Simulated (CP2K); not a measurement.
# AgSH (SMILES [SH][Ag]): GFN0-xTB, part 2 of 2

CP2K 2026.2. Earlier steps stand in the parts before.

## 3. The distorted shape

gas.inp

```
&FORCE_EVAL
 METHOD Quickstep
 &DFT
  &QS
   METHOD XTB
   EPS_DEFAULT 1.0E-10
   &XTB
    GFN_TYPE 0
    CHECK_ATOMIC_CHARGES F
   &END
  &END
  &POISSON
   PERIODIC NONE
   POISSON_SOLVER ANALYTIC
  &END
  &SCF
   SCF_GUESS ATOMIC
   EPS_SCF 1.0E-06
   MAX_SCF 150
   ADDED_MOS 4
   &DIAGONALIZATION
    ALGORITHM STANDARD
   &END
   &MIXING
    METHOD DIRECT_P_MIXING
    ALPHA 0.4
   &END
   &SMEAR ON
    METHOD FERMI_DIRAC
    ELECTRONIC_TEMPERATURE [K] 300
   &END
  &END
  &PRINT
   &MOMENTS
    PERIODIC F
    REFERENCE COM
    MAX_MOMENT 1
   &END
   &MO ON
    ENERGIES T
    OCCUPATION_NUMBERS T
    NDIGITS 6
    &EACH
     QS_SCF 0
    &END
    ADD_LAST NUMERIC
   &END
   &HIRSHFELD OFF
   &END
  &END
 &END
 &SUBSYS
  &CELL
   ABC 18.5 17.4 17.3
   PERIODIC NONE
  &END
  &COORD
   S     -0.342019    -0.882713    -0.297520
   Ag     1.540761    -0.166183     0.826720
   H     -0.984560     0.565990    -0.471280
  &END
  &TOPOLOGY
   &CENTER_COORDINATES
   &END
  &END
 &END
&END

&GLOBAL
 PROJECT gas
 RUN_TYPE ENERGY
 PRINT_LEVEL MEDIUM
&END
```

Run with:

```
$ OMP_NUM_THREADS=1 cp2k.psmp -i gas.inp -o gas.out
```

The log of the run:

```text
CP2K| version string:                                       CP2K version 2026.2
 CP2K| Input file name                                                   gas.inp

 GLOBAL| Basis set file name                                           BASIS_SET
 GLOBAL| Potential file name                                           POTENTIAL
 GLOBAL| Coordinate file name                                      __STD_INPUT__
 GLOBAL| Method name                                                        CP2K
 GLOBAL| Project name                                                        gas
 GLOBAL| Run type                                                         ENERGY
 GLOBAL| FFT library                                                       FFTW3
 GLOBAL| Diagonalization library                                       ScaLAPACK
 GLOBAL| Global print level                                               MEDIUM
 GLOBAL| Total number of message passing processes                             1
 GLOBAL| Number of threads for this process                                    1
 GLOBAL| CPU model name                          Intel(R) Xeon(R) Platinum 8488C

 CELL| Volume [angstrom^3]:                                          5568.870000
 CELL| Vector a [angstrom]:      18.500     0.000     0.000   |a| =    18.500000
 CELL| Vector b [angstrom]:       0.000    17.400     0.000   |b| =    17.400000
 CELL| Vector c [angstrom]:       0.000     0.000    17.300   |c| =    17.300000
 CELL| Angle (b,c), alpha [degree]:                                    90.000000
 CELL| Angle (a,c), beta  [degree]:                                    90.000000
 CELL| Angle (a,b), gamma [degree]:                                    90.000000
 CELL| Numerically orthorhombic:                                             YES
 CELL| Periodicity                                                          NONE

 GENERATE|  Preliminary Number of Bonds generated:                             0
 GENERATE|  Achieved consistency in connectivity generation.

 xTB| Parameter file                                             xTB0_parameters
 xTB| Basis expansion STO-NG                                                   6
 xTB| Basis expansion STO-NG for Hydrogen                                      4
 xTB| Repulsive pair potential accuracy                               0.1000E-09
 xTB| Repulsive enhancement factor                                     -0.090000
 xTB| Halogen interaction potential                                            T
 xTB| Halogen interaction potential cutoff radius                         20.000
 xTB| Nonbonded interactions                                                   F
 xTB| vdW potential type:                                                  DFTD4
 xTB| D4 Dispersion: Parameter                                         dftd3.dat
 xTB| Huckel constants ks kp kd                        2.000     2.487     2.270
 xTB| Huckel constants ksp k2sh                                  2.243     1.124
 xTB| Mataga-Nishimoto exponent                                            2.000
 xTB| Repulsion potential exponent                                         1.500
 xTB| Coordination number scaling kcn(s) kcn(p) kc     0.006    -0.003    -0.005
 xTB| Electronegativity scaling                                            0.000
 xTB| Halogen potential scaling kxr kx2                          1.300     0.440
 xTB| SCC mixer:                                                       NONE
 xTB| tblite accuracy:                                                 1.000E+00
 xTB| tblite SCC mixer damping:                                            0.400
 xTB| tblite SCC mixer iterations:                                           250
 xTB| tblite SCC mixer memory:                                               250
 xTB| tblite SCC mixer solver:                                         GVD
 xTB| tblite SCC mixer omega0:                                         1.000E-02
 xTB| tblite SCC mixer min weight:                                     1.000E+00
 xTB| tblite SCC mixer max weight:                                     1.000E+05
 xTB| tblite SCC mixer weight factor:                                  1.000E-02

 vdW POTENTIAL|                                                   Pair Potential
 vdW POTENTIAL|          DFT-D4(Version 4.0)
 vdW POTENTIAL|          see
 vdW POTENTIAL|          E. Caldeweyher et al, PCCP 22: 8499 (2020)
 vdW POTENTIAL|          E. Caldeweyher et al, JCP 150: 154122 (2019)
 vdW POTENTIAL|          E. Caldeweyher et al, JCP 147: 034112 (2017)

 ATOMIC KIND INFORMATION

  1. Atomic kind: S                                     Number of atoms:       1

     Orbital Basis Set                                             Sulfur_STO-6G

       Number of orbital shell sets:                                           3
       Number of orbital shells:                                               3
       Number of primitive Cartesian functions:                               18
       Number of Cartesian basis functions:                                   10
       Number of spherical basis functions:                                    9
       Norm type:                                                              2

     AE Potential information for                                         Sulfur
       Gaussian exponent of the core charge distribution:               1.922338
       Electronic configuration (s p d ...):                       2   4   0   0

  2. Atomic kind: Ag                                    Number of atoms:       1

     Orbital Basis Set                                             Silver_STO-6G

       Number of orbital shell sets:                                           3
       Number of orbital shells:                                               3
       Number of primitive Cartesian functions:                               18
       Number of Cartesian basis functions:                                   10
       Number of spherical basis functions:                                    9
       Norm type:                                                              2

     AE Potential information for                                         Silver
       Gaussian exponent of the core charge distribution:               1.113834
       Electronic configuration (s p d ...):                       1   0  10   0

  3. Atomic kind: H                                     Number of atoms:       1

     Orbital Basis Set                                           Hydrogen_STO-4G

       Number of orbital shell sets:                                           2
       Number of orbital shells:                                               2
       Number of primitive Cartesian functions:                               16
       Number of Cartesian basis functions:                                    2
       Number of spherical basis functions:                                    2
       Norm type:                                                              2

     AE Potential information for                                       Hydrogen
       Gaussian exponent of the core charge distribution:              12.500000
       Electronic configuration (s p d ...):                       1   0   0   0

 MOLECULE KIND INFORMATION

 All atoms are their own molecule, skipping detailed information

 TOTAL NUMBERS AND MAXIMUM NUMBERS

  Total number of            - Atomic kinds:                                   3
                             - Atoms:                                          3
                             - Shell sets:                                     8
                             - Shells:                                         8
                             - Primitive Cartesian functions:                 52
                             - Cartesian basis functions:                     22
                             - Spherical basis functions:                     20

  Maximum angular momentum of the orbital basis functions:                     2

 MODULE QUICKSTEP: ATOMIC COORDINATES IN ANGSTROM

   Atom Kind Element         X             Y             Z       Z(eff)     Mass
      1    1 S    16      8.629881      7.975649      8.174760   6.0000  32.0650
      2    2 Ag   47     10.512660      8.692179      9.299000  11.0000 107.8682
      3    3 H     1      7.987340      9.424352      8.001000   1.0000   1.0079

                        added MOs                                         4    0
                        --------------------------------------------------------
                        Smear method:                                FERMI_DIRAC
                        Electronic temperature [K]:                        300.0
                        Electronic temperature [a.u.]:                  9.50E-04
                        Accuracy threshold:                             1.00E-10
                        --------------------------------------------------------
                        No outer SCF

 PW_GRID| Information for grid number                                          1
 PW_GRID| Cutoff [a.u.]                                                      1.0
 PW_GRID| spherical cutoff:                                                   NO
 PW_GRID|   Bounds   1             -7       7                Points:          15
 PW_GRID|   Bounds   2             -7       7                Points:          15
 PW_GRID|   Bounds   3             -7       7                Points:          15
 PW_GRID| Volume element (a.u.^3)   11.13         Volume (a.u.^3)     37580.5980
 PW_GRID| Grid span                                                    FULLSPACE

 POISSON| Solver                                                        ANALYTIC
 POISSON| Periodicity                                                       NONE

 EEQ| Molecular solver time[s]                                             0.000

 Extrapolation method: initial_guess

 Number of electrons:                                                         18
 Number of occupied orbitals:                                                  9
 Number of molecular orbitals:                                                13

 Number of orbital functions:                                                 20
 Number of independent orbital functions:                                     20

 MO| EIGENVALUES AND OCCUPATION NUMBERS
 MO|
 MO|  Index      Eigenvalue [a.u.]        Eigenvalue [eV]             Occupation
 MO|      1              -0.742322             -20.199599               2.000000
 MO|      2              -0.509644             -13.868113               2.000000
 MO|      3              -0.441156             -12.004453               2.000000
 MO|      4              -0.418857             -11.397684               2.000000
 MO|      5              -0.393948             -10.719878               2.000000
 MO|      6              -0.393913             -10.718927               2.000000
 MO|      7              -0.393875             -10.717895               2.000000
 MO|      8              -0.390865             -10.635966               2.000000
 MO|      9              -0.388049             -10.559349               2.000000
 MO|     10              -0.264351              -7.193346               0.000000
 MO|     11              -0.241448              -6.570133               0.000000
 MO|     12              -0.117176              -3.188511               0.000000
 MO|     13              -0.091287              -2.484054               0.000000
 MO| Sum:                                                              18.000000
 MO| E(Fermi):           -0.297277 a.u.         -8.089309 eV
 MO| Band gap:            0.123698 a.u.          3.366003 eV

 Diagonalization                       Time:      0.00             -8.1401687703
  Core Hamiltonian energy:                                     -8.14525744157679
  Repulsive potential energy:                                   0.00729422335649
  SRB Correction energy:                                        0.00000000000000
  Charge equilibration energy:                                 -0.00178510367015
  Dispersion energy:                                           -0.00042044842858
  Electronic entropic energy:                                  -0.00000000000000
  Fermi energy:                                                -0.29727663711793

  Total energy:                                                -8.14016877031903

 MULLIKEN POPULATION ANALYSIS

  # Atom   Element   Kind        Atomic population                    Net charge
       1     S          1                 6.504353                     -0.504353
       2     Ag         2                10.538305                      0.461695
       3     H          3                 0.957342                      0.042658
 # Total charge                          18.000000                     -0.000000

 TB_DIPOLE| Dipole type                                             non-periodic
 TB_DIPOLE| Ref. Point [Bohr]      19.02246765      16.12767782      17.07168318
 TB_DIPOLE| Moment [a.u.]           1.59088514       0.74193923       0.96686613
 TB_DIPOLE| Moment [Debye]          4.04362630       1.88582124       2.45752834
 TB_DIPOLE| Derivative [a.u.]       0.00000000       0.00000000       0.00000000

 MO| EIGENVALUES AND OCCUPATION NUMBERS
 MO|
 MO|  Index      Eigenvalue [a.u.]        Eigenvalue [eV]             Occupation
 MO|      1              -0.742322             -20.199599               2.000000
 MO|      2              -0.509644             -13.868113               2.000000
 MO|      3              -0.441156             -12.004453               2.000000
 MO|      4              -0.418857             -11.397684               2.000000
 MO|      5              -0.393948             -10.719878               2.000000
 MO|      6              -0.393913             -10.718927               2.000000
 MO|      7              -0.393875             -10.717895               2.000000
 MO|      8              -0.390865             -10.635966               2.000000
 MO|      9              -0.388049             -10.559349               2.000000
 MO|     10              -0.264351              -7.193346               0.000000
 MO|     11              -0.241448              -6.570133               0.000000
 MO|     12              -0.117176              -3.188511               0.000000
 MO|     13              -0.091287              -2.484054               0.000000
 MO| Sum:                                                              18.000000
 MO| E(Fermi):           -0.297277 a.u.         -8.089309 eV
 MO| Band gap:            0.123698 a.u.          3.366003 eV

 ENERGY| Total FORCE_EVAL ( QS ) energy [hartree]             -8.140168770319033

 MEMORY| Estimated peak process memory [MiB]                                 189

 -------------------------------------------------------------------------------
 ----                             MULTIGRID INFO                            ----
 -------------------------------------------------------------------------------
 total grid count     :          2756              cutoff [a.u.]            1.00

 -------------------------------------------------------------------------------
 -                                                                             -
 -                                T I M I N G                                  -
 -                                                                             -
 -------------------------------------------------------------------------------
 SUBROUTINE                       CALLS  ASD         SELF TIME        TOTAL TIME
                                MAXIMUM       AVERAGE  MAXIMUM  AVERAGE  MAXIMUM
 CP2K                                 1  1.0    0.004    0.004    0.016    0.016
 qs_init_subsys                       1  2.0    0.002    0.002    0.007    0.007
 qs_energies                          1  2.0    0.000    0.000    0.004    0.004
 parser_read_line                  1364  3.0    0.000    0.000    0.002    0.002
 parser_read_line_low                 3  4.0    0.002    0.002    0.002    0.002
 init_scf_run                         1  3.0    0.000    0.000    0.002    0.002
 scf_env_initial_rho_setup            1  4.0    0.000    0.000    0.001    0.001
 calculate_first_density_matrix       1  5.0    0.000    0.000    0.001    0.001
 qs_env_setup                         1  3.0    0.000    0.000    0.001    0.001
 calculate_dm_sparse                  2  5.5    0.000    0.000    0.001    0.001
 cp_dbcsr_plus_fm_fm_t                2  6.5    0.000    0.000    0.001    0.001
 qs_env_rebuild_pw_env                2  3.5    0.000    0.000    0.001    0.001
 pw_env_rebuild                       1  5.0    0.000    0.000    0.001    0.001
 do_nonscf                            1  3.0    0.000    0.000    0.001    0.001
 qs_energies_init_hamiltonians        1  3.0    0.000    0.000    0.001    0.001
 -------------------------------------------------------------------------------

 -------------------------------------------------------------------------------
```

It took 0.9 s on 1 thread of Intel Xeon Platinum 8488C (Sapphire Rapids), shared host; peak memory 0.19 GiB.

## 4. Outcome

What follows sums up all 2 parts.

Level: GFN0-xTB.

| quantity | value |
| --- | --- |
| first shape: total energy | -8.15621 Eh |
| first shape: dipole moment (from atomic charges alone) | 5.18 D |
| first shape: HOMO energy | -10.56 eV |
| first shape: LUMO energy | -7.17 eV |
| first shape: HOMO–LUMO gap | 3.39 eV |
| first shape: dispersion energy | -1.09 kJ/mol |
| distorted shape: total energy | -8.14017 Eh |
| distorted shape: dipole moment (from atomic charges alone) | 5.09 D |
| distorted shape: HOMO energy | -10.56 eV |
| distorted shape: LUMO energy | -7.19 eV |
| distorted shape: HOMO–LUMO gap | 3.37 eV |
| distorted shape: dispersion energy | -1.10 kJ/mol |
| energy change with the S1–H3 bond stretched from 1.329 to 1.594 Å | 0.436 eV |

In words: With the S1–H3 bond stretched from 1.329 to 1.594 Å the energy rises by 0.44 eV (42.1 kJ/mol). The first shape isn't relaxed at this level, so the change isn't measured from a minimum. The dipole (first shape) comes from point charges on the atoms alone, without atomic dipoles, so it is partial. The dipole (distorted shape) comes from point charges on the atoms alone, without atomic dipoles, so it is partial.
